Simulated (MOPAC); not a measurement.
# PM6-D3 run of C2H6OSi (SMILES C=C[SiH2]O)

What is the adiabatic ionisation energy of C2H6OSi at PM6-D3? 

The results are computed with MOPAC 23.2.5.

5 further runs of the same task are left out: 5 set aside as unsound or not needed.

## 1. The structure to begin with

C2H6OSi: 10 atoms, total charge 0, spin state singlet. SMILES: `C=C[SiH2]O`. All atoms were displaced at random from a relaxed shape. The run starts from this shape.

Bond lengths: C1–C2 1.333 Å, C2–Si3 1.853 Å, Si3–O4 1.648 Å, C1–H5 1.081 Å, C1–H6 1.096 Å, C2–H7 1.081 Å, Si3–H8 1.502 Å, Si3–H9 1.474 Å, O4–H10 0.952 Å. Some angles: C1–C2–Si3 121.5°, C2–Si3–O4 112.1°, C1–C2–H7 117.8°, Si3–C2–H7 120.6°, C2–C1–H5 121.9°, C2–C1–H6 121.7°, C2–Si3–H8 108.2°, C2–Si3–H9 111.8°, O4–Si3–H8 110.1°, O4–Si3–H9 106.3°.

## 2. A structure relaxation at PM6-D3

calc.mop

```
PM6-D3 BONDS DISP CYCLES=300 GNORM=0.02 GRADIENTS AUX(PRECISION=6) T=10M THREADS=1
C2H6OSi optimise
C=C[SiH2]O
C      0.470627 +1     1.321128 +1    -0.819483 +1
C      0.220963 +1     0.865794 +1     0.408409 +1
Si    -0.471755 +1    -0.829052 +1     0.690696 +1
O     -0.541859 +1    -1.710939 +1    -0.699420 +1
H      0.251881 +1     0.735866 +1    -1.702113 +1
H      0.860479 +1     2.331320 +1    -0.992053 +1
H      0.449877 +1     1.513809 +1     1.243309 +1
H      0.390684 +1    -1.526758 +1     1.702867 +1
H     -1.848413 +1    -0.776113 +1     1.215896 +1
H      0.280668 +1    -2.019345 +1    -1.065422 +1
```

Launch:

```console
mopac calc.mop
```

calc.out:

```text
MOPAC v23.2.5
PM6-D3 CALCULATION RESULTS
[...]
 *  GNORM      - EXIT WHEN GRADIENT NORM DROPS BELOW 0.020
[...]
           Empirical Formula: C2 H6 O Si  =    10 atoms
      MOLECULAR POINT GROUP   :   C1
[...]
 CYCLE:     1 TIME:   0.008 TIME LEFT: 10.00M  GRAD.:    63.724 HEAT: -58.55145
[...]
 CYCLE:    69 TIME:   0.004 TIME LEFT: 10.00M  GRAD.:     0.019 HEAT: -70.61918
[...]
     SCF FIELD WAS ACHIEVED
[...]
                              SUM =        -70.61918 KCAL/MOL = FINAL HEAT OF FORMATION
          TOTAL ENERGY            =       -692.10007 EV
          ELECTRONIC ENERGY       =      -2029.37359 EV
          CORE-CORE REPULSION     =       1337.27352 EV
          COSMO AREA              =        117.89 SQUARE ANGSTROMS
          COSMO VOLUME            =        105.86 CUBIC ANGSTROMS
          GRADIENT NORM           =          0.01855          =       0.00587 PER ATOM
          IONIZATION POTENTIAL    =         10.188514 EV
          HOMO LUMO ENERGIES (EV) =        -10.189  0.430
          NO. OF FILLED LEVELS    =         12
          MOLECULAR WEIGHT        =         74.1543         POINT GROUP:  Cs
[...]
                             CARTESIAN COORDINATES
   1    C        0.535123765     1.434554233    -0.806095433
   2    C        0.142148913     0.869631533     0.332389180
   3   Si       -0.421991804    -0.842457962     0.680819793
   4    O       -0.449872512    -1.809758632    -0.576014349
   5    H        0.578190233     0.919065532    -1.758278451
   6    H        0.849430938     2.470056277    -0.880690590
   7    H        0.124408359     1.463467548     1.270518991
   8    H        0.481461096    -1.437265101     1.654005991
   9    H       -1.779371080    -0.784419251     1.201620838
  10    H       -0.448701489    -2.312444001    -1.308022096
           Empirical Formula: C2 H6 O Si  =    10 atoms
[...]
              NET ATOMIC CHARGES AND DIPOLE CONTRIBUTIONS
  ATOM NO.   TYPE          CHARGE      No. of ELECS.   s-Pop       p-Pop       d-Pop
    1          C          -0.213434        4.2134     1.11731     3.09613
    2          C          -0.380480        4.3805     1.13357     3.24691
    3         Si           0.313857        3.6861     1.12199     1.55290     1.01125
    4          O          -0.517623        6.5176     1.53854     4.97908
    5          H           0.133753        0.8662     0.86625
    6          H           0.129944        0.8701     0.87006
    7          H           0.164235        0.8358     0.83577
    8          H           0.009889        0.9901     0.99011
    9          H           0.009884        0.9901     0.99012
   10          H           0.349975        0.6500     0.65002
 DIPOLE           X         Y         Z       TOTAL
 POINT-CHG.    -0.142    -0.537    -0.063     0.559
 HYBRID         0.372     0.400    -1.280     1.391
 SUM            0.230    -0.136    -1.342     1.369
[...]
 * JOB ENDED NORMALLY *
[...]
```

Wall time 0.2 s (1 thread of Arm Neoverse V2, shared host).

Steps, from the record of the run:

```
step  energy from the first frame kept (eV)  largest force (eV/Å)
   0                                 0.0000                2.0348
   3                                -0.1141                1.1584
   6                                -0.2873                1.0125
   9                                -0.4179                0.3843
  12                                -0.4752                0.4551
  15                                -0.4937                0.1904
  18                                -0.5021                0.1864
  21                                -0.5094                0.2086
  24                                -0.5159                0.1168
  27                                -0.5180                0.0338
  30                                -0.5188                0.0273
  33                                -0.5189                0.0144
  36                                -0.5190                0.0221
  39                                -0.5194                0.0270
  42                                -0.5205                0.0881
  45                                -0.5213                0.0906
  48                                -0.5220                0.0595
  51                                -0.5227                0.0392
  54                                -0.5231                0.0248
  57                                -0.5233                0.0134
  60                                -0.5233                0.0039
  63                                -0.5233                0.0031
  66                                -0.5233                0.0007
  68                                -0.5233                0.0004
```

After the run. Bond lengths: C1–C2 1.330 Å, C2–Si3 1.836 Å, Si3–O4 1.586 Å, C1–H5 1.084 Å, C1–H6 1.085 Å, C2–H7 1.110 Å, Si3–H8 1.455 Å, Si3–H9 1.455 Å, O4–H10 0.888 Å. Some angles: C1–C2–Si3 130.5°, C2–Si3–O4 115.1°, C1–C2–H7 120.0°, Si3–C2–H7 109.5°, C2–C1–H5 124.2°, C2–C1–H6 123.4°, C2–Si3–H8 108.5°, C2–Si3–H9 108.5°, O4–Si3–H8 107.0°, O4–Si3–H9 106.9°.

## 3. The doublet cation: a geometry optimisation at PM6-D3

c2h6osi.mop

```
DOUBLET UHF CYCLES=300 CHARGE=1 GNORM=0.05 DISP PM6-D3 AUX(PRECISION=6) THREADS=1
C2H6OSi optimise

C      0.535124 1     1.434554 1    -0.806095 1
C      0.142149 1     0.869632 1     0.332389 1
Si    -0.421992 1    -0.842458 1     0.680820 1
O     -0.449873 1    -1.809759 1    -0.576014 1
H      0.578190 1     0.919066 1    -1.758278 1
H      0.849431 1     2.470056 1    -0.880691 1
H      0.124408 1     1.463468 1     1.270519 1
H      0.481461 1    -1.437265 1     1.654006 1
H     -1.779371 1    -0.784419 1     1.201621 1
H     -0.448701 1    -2.312444 1    -1.308022 1
```

Launch:

```console
mopac c2h6osi.mop
```

c2h6osi.out, cut to the lines that bear on the results:

```text
MOPAC v23.2.5
PM6-D3 CALCULATION RESULTS
[...]
 *  GNORM      - EXIT WHEN GRADIENT NORM DROPS BELOW 0.050
[...]
           Empirical Formula: C2 H6 O Si  =    10 atoms
      MOLECULAR POINT GROUP   :   Cs
[...]
 CYCLE:     1 TIME:   0.008 TIME LEFT:  2.00D  GRAD.:   149.314 HEAT:  156.7956
[...]
 CYCLE:    76 TIME:   0.004 TIME LEFT:  2.00D  GRAD.:     0.043 HEAT:  134.7602
[...]
     SCF FIELD WAS ACHIEVED
[...]
                              SUM =        134.75980 KCAL/MOL = FINAL HEAT OF FORMATION
          TOTAL ENERGY            =       -683.19286 EV
          ELECTRONIC ENERGY       =      -2014.80275 EV
          CORE-CORE REPULSION     =       1331.60989 EV
          COSMO AREA              =        118.54 SQUARE ANGSTROMS
          COSMO VOLUME            =        106.66 CUBIC ANGSTROMS
          GRADIENT NORM           =          0.04312          =       0.01363 PER ATOM
          IONIZATION POTENTIAL    =         15.327400 EV
          ALPHA SOMO LUMO (EV)    =        -15.327 -6.221
          BETA  SOMO LUMO (EV)    =        -15.631 -7.323
          NO. OF ALPHA ELECTRONS  =         12
          NO. OF BETA  ELECTRONS  =         11
          MOLECULAR WEIGHT        =         74.1543         POINT GROUP:  C1
[...]
                             CARTESIAN COORDINATES
[...]
              NET ATOMIC CHARGES AND DIPOLE CONTRIBUTIONS
  ATOM NO.   TYPE          CHARGE      No. of ELECS.   s-Pop       p-Pop       d-Pop
    1          C          -0.026613        4.0266     1.16191     2.86470
    2          C          -0.232334        4.2323     1.19915     3.03318
    3         Si           0.648750        3.3512     1.10012     1.37316     0.87797
    4          O          -0.511485        6.5115     1.55013     4.96135
    5          H           0.218023        0.7820     0.78198
    6          H           0.221992        0.7780     0.77801
    7          H           0.265954        0.7340     0.73405
    8          H           0.012254        0.9877     0.98775
    9          H           0.020884        0.9791     0.97912
   10          H           0.382574        0.6174     0.61743
 DIPOLE           X         Y         Z       TOTAL
 POINT-CHG.     0.843     2.727    -0.334     2.874
 HYBRID         0.542     0.291    -0.993     1.168
 SUM            1.385     3.018    -1.327     3.576
[...]
                    (S**2)  =    0.756316
[...]
 * JOB ENDED NORMALLY *
[...]
```

Run time: 0.3 s. Hardware: 1 thread of Arm Neoverse V2, shared host.

Steps, from the record of the run:

```
step  energy from the first frame kept (eV)  largest force (eV/Å)
   0                                 0.0000                4.1643
   4                                -0.3341                1.0305
   8                                -0.3639                0.2154
  12                                -0.3759                0.0978
  16                                -0.3843                0.2326
  20                                -0.4692                0.5467
  24                                -0.7348                0.7586
  28                                -0.8471                0.4679
  32                                -0.8995                0.3210
  36                                -0.9398                0.1259
  40                                -0.9445                0.0796
  44                                -0.9463                0.0395
  48                                -0.9469                0.0410
  52                                -0.9477                0.0339
  56                                -0.9484                0.0264
  60                                -0.9517                0.1215
  64                                -0.9543                0.0778
  68                                -0.9554                0.0288
  72                                -0.9555                0.0137
  75                                -0.9555                0.0010
```

After the run. Bond lengths: C1–C2 1.329 Å, C2–Si3 1.950 Å, Si3–O4 1.570 Å, C1–H5 1.103 Å, C1–H6 1.107 Å, C2–H7 1.111 Å, Si3–H8 1.446 Å, Si3–H9 1.452 Å, O4–H10 0.915 Å. Some angles: C1–C2–Si3 124.6°, C2–Si3–O4 111.8°, C1–C2–H7 132.1°, Si3–C2–H7 103.1°, C2–C1–H5 125.1°, C2–C1–H6 122.8°, C2–Si3–H8 103.7°, C2–Si3–H9 97.1°, O4–Si3–H8 110.8°, O4–Si3–H9 111.1°.

## 4. Outcome

Level: PM6-D3.

```
                                                               quantity           value
                                 run 1, PM6-D3: total energy at the end    -25.43421 Eh
                                           run 1, PM6-D3: dipole moment          1.37 D
                                             run 1, PM6-D3: HOMO energy       -10.19 eV
                                             run 1, PM6-D3: LUMO energy         0.43 eV
                                           run 1, PM6-D3: HOMO–LUMO gap        10.62 eV
                                       run 1, PM6-D3: dispersion energy    -6.05 kJ/mol
                                       run 1, PM6-D3: heat of formation  -70.6 kcal/mol
                                doublet cation: total energy at the end    -25.10687 Eh
                             doublet cation: HOMO energy (over α and β)       -15.33 eV
                             doublet cation: LUMO energy (over α and β)        -7.32 eV
                                      doublet cation: dispersion energy    -6.16 kJ/mol
                                      doublet cation: heat of formation  134.8 kcal/mol
                                                   doublet cation: ⟨S²⟩           0.756
adiabatic ionisation energy (to the doublet cation, no zero-point term)        8.906 eV
```

**Reading.** The adiabatic ionisation energy (to the doublet cation, no zero-point term) is 8.91 eV (859 kJ/mol). The optimisation (run 1, PM6-D3) took 68 steps and changed the energy by -0.523 eV. The optimisation (doublet cation) took 75 steps and changed the energy by -0.956 eV.
